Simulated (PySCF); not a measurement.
# K2: excited-state relaxation, vibronic structure

Wanted: excited-state relaxation, vibronic structure for K2 (`[K][K]`).

Programs: PySCF 2.14.0, with routines of our own; each step states its level. All values are computed. Atoms count from 0.

## 1. The system as given

2 atoms, charge 0, multiplicity 1; geometry from: GFN2-xTB.

## 2. Optimising the geometry at PBE/def2-SVP

What the job is given:

```
{"job": {"xc": "PBE", "basis": "def2-SVP", "grid": 1, "kind": "geom"}, "charge": 0, "multiplicity": 1}
K      1.696469    -0.002568    -0.003230
K     -1.693712     0.003836    -0.010919
```

Started as:

```sh
$ OMP_NUM_THREADS=1 python excited_run.py task.json out
```

The driver reads the jobs from task.json and runs them one after another.

The program printed:

```text
step   0  E = -1199.24192484  max force = 0.010009
step   1  E = -1199.24492843  max force = 0.006005
step   2  E = -1199.24627219  max force = 0.003522
step   3  E = -1199.24708878  max force = 0.000629
step   4  E = -1199.24712073  max force = 0.000105
step   5  E = -1199.24712165  max force = 0.000004
optimisation converged
```

Run time: 2.9 s. Hardware: 1 thread of Arm Neoverse V2, shared host; peak memory 0.27 GiB.

Along the way:

```
step  energy from step 0 (eV)  largest force component (eV/Å)
   0                   0.0000                          0.5147
   1                  -0.0817                          0.3088
   2                  -0.1183                          0.1811
   3                  -0.1405                          0.0323
   4                  -0.1414                          0.0054
   5                  -0.1414                          0.0002
```

The bond:

```
 bond  before (Å)  after (Å)  change (Å)
K0–K1       3.390      4.007      +0.616
```

The final coordinates are the input of the step that follows.

```
                         at the end point         value
  point group (found at 0.08 Å tolerance)         Dinfh
rotational constants (GHz, main isotopes)  1.616, 1.616
                        dipole moment (D)          0.00
```

## 3. Excited-state relaxation: TDA PBE/def2-SVP

What the job is given:

```
{"job": {"kind": "xopt", "state": "S1", "method": "TDA", "freq": true, "xc": "PBE", "basis": "def2-SVP", "grid": 1}, "charge": 0, "multiplicity": 1}
K      2.004709    -0.005488    -0.005036
K     -2.001966     0.000649    -0.012408
```

Method: TDA PBE/def2-SVP excited-state geometry optimisation, gas phase.

The program printed:

```text
final grid: 14472 points
cycle   1  E = -1199.2434651637  dE = -6.047e-02  |g| = 8.096e-02  |ddm| = 1.516e+00
cycle   2  E = -1199.2431258196  dE =  3.393e-04  |g| = 8.886e-02  |ddm| = 5.081e-01
cycle   3  E = -1199.2471190922  dE = -3.993e-03  |g| = 1.591e-03  |ddm| = 2.408e-01
cycle   4  E = -1199.2471216056  dE = -2.513e-06  |g| = 2.613e-04  |ddm| = 8.132e-03
cycle   5  E = -1199.2471216470  dE = -4.142e-08  |g| = 1.881e-05  |ddm| = 1.209e-03
cycle   6  E = -1199.2471216472  dE = -2.542e-10  |g| = 2.008e-06  |ddm| = 7.532e-05
converged SCF energy = -1199.2471216472

vertical S1 at the ground-state geometry: 1.7483 eV
step    E(state)/Eh    max force   excitation/eV  root
  0   -1199.18280922   0.002884     1.7500      1
  1   -1199.18339273   0.000276     1.7252      1
  2   -1199.18339809   0.000118     1.7237      1
optimisation converged
vertical emission 1.7237 eV, adiabatic 1.7340 eV, Stokes shift 0.0246 eV, reorganisation 0.0143 (excited) and 0.0103 eV (ground)
in cyclohexane: absorption 1.4020 eV (f = 0.9811, root 1), emission 1.3628 eV (f = 1.0246, root 1)
in water: absorption 1.6119 eV (f = 0.9752, root 1), emission 1.0671 eV (f = 0.7141, root 1)
zero-point change 0.0002 eV, 0-0 energy 1.7342 eV
frequencies of the excited state (cm-1): 91
```

It took 16 s on 1 thread of Arm Neoverse V2, shared host; peak memory 0.3 GiB.

From this job:

```
                 quantity    value
  vertical absorption, S1  1.75 eV
     adiabatic energy, S1  1.73 eV
    vertical emission, S1  1.72 eV
         Stokes shift, S1  0.02 eV
geometry moved (RMSD), S1  0.101 Å
```

Bonds of the start that changed most:

```
 bond  start (Å)  end (Å)
K0–K1      4.007    4.208
```

## 4. Excited-state relaxation: UKS PBE/def2-SVP

What the job is given:

```
{"job": {"kind": "xopt", "state": "T1", "method": "UKS", "freq": true, "xc": "PBE", "basis": "def2-SVP", "grid": 1}, "charge": 0, "multiplicity": 1}
K      2.004709    -0.005488    -0.005036
K     -2.001966     0.000649    -0.012408
```

With the program's defaults for keys left out, this is: UKS PBE/def2-SVP excited-state geometry optimisation, gas phase.

The program printed:

```text
final grid: 14472 points
cycle   1  E = -1199.2434651637  dE = -6.047e-02  |g| = 8.096e-02  |ddm| = 1.516e+00
cycle   2  E = -1199.2431258196  dE =  3.393e-04  |g| = 8.886e-02  |ddm| = 5.081e-01
cycle   3  E = -1199.2471190922  dE = -3.993e-03  |g| = 1.591e-03  |ddm| = 2.408e-01
cycle   4  E = -1199.2471216056  dE = -2.513e-06  |g| = 2.613e-04  |ddm| = 8.132e-03
cycle   5  E = -1199.2471216470  dE = -4.142e-08  |g| = 1.881e-05  |ddm| = 1.209e-03
cycle   6  E = -1199.2471216472  dE = -2.542e-10  |g| = 2.008e-06  |ddm| = 7.532e-05
converged SCF energy = -1199.2471216472

vertical T1 at the ground-state geometry: 0.7033 eV
step    E(state)/Eh    max force   <S^2>
  0   -1199.22112260   0.006698    2.0001
  1   -1199.22329051   0.004803    2.0001
  2   -1199.22506420   0.003060    2.0001
  3   -1199.22664396   0.001100    2.0001
  4   -1199.22697525   0.000465    2.0001
  5   -1199.22706506   0.000127    2.0001
  6   -1199.22707146   0.000032    2.0001
optimisation converged
vertical emission 0.2864 eV, adiabatic 0.5456 eV, Stokes shift 0.4170 eV, reorganisation 0.1577 (excited) and 0.2592 eV (ground)
zero-point change -0.0035 eV, 0-0 energy 0.5421 eV
frequencies of the excited state (cm-1): 31
```

Run time: 8.5 s. Hardware: 1 thread of Arm Neoverse V2, shared host; peak memory 0.3 GiB.

In short:

```
                                     quantity    value
vertical gap at the ground-state geometry, T1  0.70 eV
                         adiabatic energy, T1  0.55 eV
     vertical gap at the relaxed geometry, T1  0.29 eV
               difference of the two gaps, T1  0.42 eV
                    geometry moved (RMSD), T1  0.665 Å
```

Bonds of the start that changed most:

```
 bond  start (Å)  end (Å)
K0–K1      4.007    5.337
```

## 5. Excited-state relaxation: TDA PBE/def2-SVP

What the job is given:

```
{"job": {"kind": "xopt", "state": "T1", "method": "TDA", "xc": "PBE", "basis": "def2-SVP", "grid": 1}, "charge": 0, "multiplicity": 1}
K      2.004709    -0.005488    -0.005036
K     -2.001966     0.000649    -0.012408
```

Method: TDA PBE/def2-SVP excited-state geometry optimisation, gas phase.

The program printed:

```text
final grid: 14472 points
cycle   1  E = -1199.2434651637  dE = -6.047e-02  |g| = 8.096e-02  |ddm| = 1.516e+00
cycle   2  E = -1199.2431258196  dE =  3.393e-04  |g| = 8.886e-02  |ddm| = 5.081e-01
cycle   3  E = -1199.2471190922  dE = -3.993e-03  |g| = 1.591e-03  |ddm| = 2.408e-01
cycle   4  E = -1199.2471216056  dE = -2.513e-06  |g| = 2.613e-04  |ddm| = 8.132e-03
cycle   5  E = -1199.2471216470  dE = -4.142e-08  |g| = 1.881e-05  |ddm| = 1.209e-03
cycle   6  E = -1199.2471216472  dE = -2.542e-10  |g| = 2.008e-06  |ddm| = 7.532e-05
converged SCF energy = -1199.2471216472

vertical T1 at the ground-state geometry: 0.6537 eV
step    E(state)/Eh    max force   excitation/eV  root
  0   -1199.22294605   0.006659     0.6578      1
optimisation not converged (near crossing with ground state)
```

Run time: 1.5 s. Hardware: 1 thread of Arm Neoverse V2, shared host; peak memory 0.3 GiB.

Why it failed: The excited state lay within 0.8 eV of the ground state, the driver's bar for a possible crossing, so it stopped. Cure: use a multireference or spin-flip method there. Numbers from the part that failed are no properties of the molecule.

## 6. Vibronic structure: TDA PBE/def2-SVP

What the job is given:

```
{"job": {"kind": "vib", "tda": true, "freq": true, "xc": "PBE", "basis": "def2-SVP", "grid": 1}, "charge": 0, "multiplicity": 1}
K      2.004709    -0.005488    -0.005036
K     -2.001966     0.000649    -0.012408
```

Method: TDA PBE/def2-SVP vertical-gradient vibronic structure (displaced harmonic oscillators, Condon), gas phase.

The program printed:

```text
final grid: 14472 points
cycle   1  E = -1199.2434651637  dE = -6.047e-02  |g| = 8.096e-02  |ddm| = 1.516e+00
cycle   2  E = -1199.2431258196  dE =  3.393e-04  |g| = 8.886e-02  |ddm| = 5.081e-01
cycle   3  E = -1199.2471190922  dE = -3.993e-03  |g| = 1.591e-03  |ddm| = 2.408e-01
cycle   4  E = -1199.2471216056  dE = -2.513e-06  |g| = 2.613e-04  |ddm| = 8.132e-03
cycle   5  E = -1199.2471216470  dE = -4.142e-08  |g| = 1.881e-05  |ddm| = 1.209e-03
cycle   6  E = -1199.2471216472  dE = -2.542e-10  |g| = 2.008e-06  |ddm| = 7.532e-05
converged SCF energy = -1199.2471216472

Singlet excitations (eV, f): 1.748 (1.2016)  2.511 (0.9782)  2.511 (0.9782)  2.601 (0.0000)  2.689 (0.0000)  2.689 (0.0000)

State S1  1.7483 eV  f = 1.20163  H->L 0.89, H->L+7 0.11
  relaxed dipole 0.000 D, largest gradient of the excitation energy 0.0027 Eh/bohr
  mode    cm-1        S   lambda/meV  Raman
    1     88.3    1.5818      17.3   1.000
  reorganisation energy 0.0173 eV, total S 1.582, 0-0 1.7310 eV
  absorption maximum 1.749 eV, width 0.078 eV

State S2  2.5109 eV  f = 0.97817  H->L+2 0.98
  relaxed dipole 0.000 D, largest gradient of the excitation energy 0.0030 Eh/bohr
  mode    cm-1        S   lambda/meV  Raman
    1     88.3    1.9218      21.1   1.000
  reorganisation energy 0.0211 eV, total S 1.922, 0-0 2.4898 eV
  absorption maximum 2.510 eV, width 0.086 eV

State S3  2.5109 eV  f = 0.97817  H->L+1 0.98
  relaxed dipole 0.000 D, largest gradient of the excitation energy 0.0030 Eh/bohr
  mode    cm-1        S   lambda/meV  Raman
    1     88.3    1.9218      21.1   1.000
  reorganisation energy 0.0211 eV, total S 1.922, 0-0 2.4898 eV
  absorption maximum 2.510 eV, width 0.086 eV

State T1  0.6537 eV  f = 0.00000  H->L 1.00
  relaxed dipole 0.000 D, largest gradient of the excitation energy 0.0065 Eh/bohr
  mode    cm-1        S   lambda/meV  Raman
    1     88.3    9.1976     100.8   1.000
  reorganisation energy 0.1008 eV, total S 9.198, 0-0 0.5530 eV
```

It took 1.2 s on 1 thread of Arm Neoverse V2, shared host; peak memory 0.31 GiB.

## 7. Summary of results

| quantity | value |
| --- | --- |
| point group | Dinfh |
| rotational constants (main isotopes) | 1.62, 1.62 GHz |
| vertical absorption, S1 (step 3, TDA PBE/def2-SVP) | 1.75 eV |
| adiabatic energy, S1 (step 3, TDA PBE/def2-SVP) | 1.73 eV |
| vertical emission, S1 (step 3, TDA PBE/def2-SVP) | 1.72 eV |
| Stokes shift, S1 (step 3, TDA PBE/def2-SVP) | 0.02 eV |
| vertical gap at the ground-state geometry, T1 (step 4, UKS PBE/def2-SVP) | 0.70 eV |
| adiabatic energy, T1 (step 4, UKS PBE/def2-SVP) | 0.55 eV |
| vertical gap at the relaxed geometry, T1 (step 4, UKS PBE/def2-SVP) | 0.29 eV |
| difference of the two gaps, T1 (step 4, UKS PBE/def2-SVP) | 0.42 eV |
| S1: vertical, reorganisation, 0-0, total S (step 6, TDA PBE/def2-SVP, modes from PBE/def2-SVP) | 1.75, 0.02, 1.73 eV; 1.6 |
| S2: vertical, reorganisation, 0-0, total S (step 6, TDA PBE/def2-SVP, modes from PBE/def2-SVP) | 2.51, 0.02, 2.49 eV; 1.9 |
| S3: vertical, reorganisation, 0-0, total S (step 6, TDA PBE/def2-SVP, modes from PBE/def2-SVP) | 2.51, 0.02, 2.49 eV; 1.9 |
| runs | 1 failed, 0 ended on unsound input |

What this shows: Relaxing lowered the energy by 0.141 eV in 5 steps; the close pair that moved most is K0–K1, from 3.390 to 4.007 Å. In step 3 (excited-state relaxation), among the bonds K0–K1 changes most, from 4.007 to 4.208 Å. In step 4 the gap at the relaxed geometry is under 0.8 eV, where a single closed-shell reference fails, so that gap and differences built on it are unreliable. In step 4 (excited-state relaxation), among the bonds K0–K1 changes most, from 4.007 to 5.337 Å. Some states lie very close; unless symmetry makes them partners, their order is unsure. The vibronic model keeps the ground-state modes and shifts them along the gradient alone, so it can miss much of the relaxation that a full optimisation finds. ΔSCF (UKS) and response values aren't on one footing and may follow different states, so their differences aren't method errors alone, and singlets and triplets from the two don't rank.
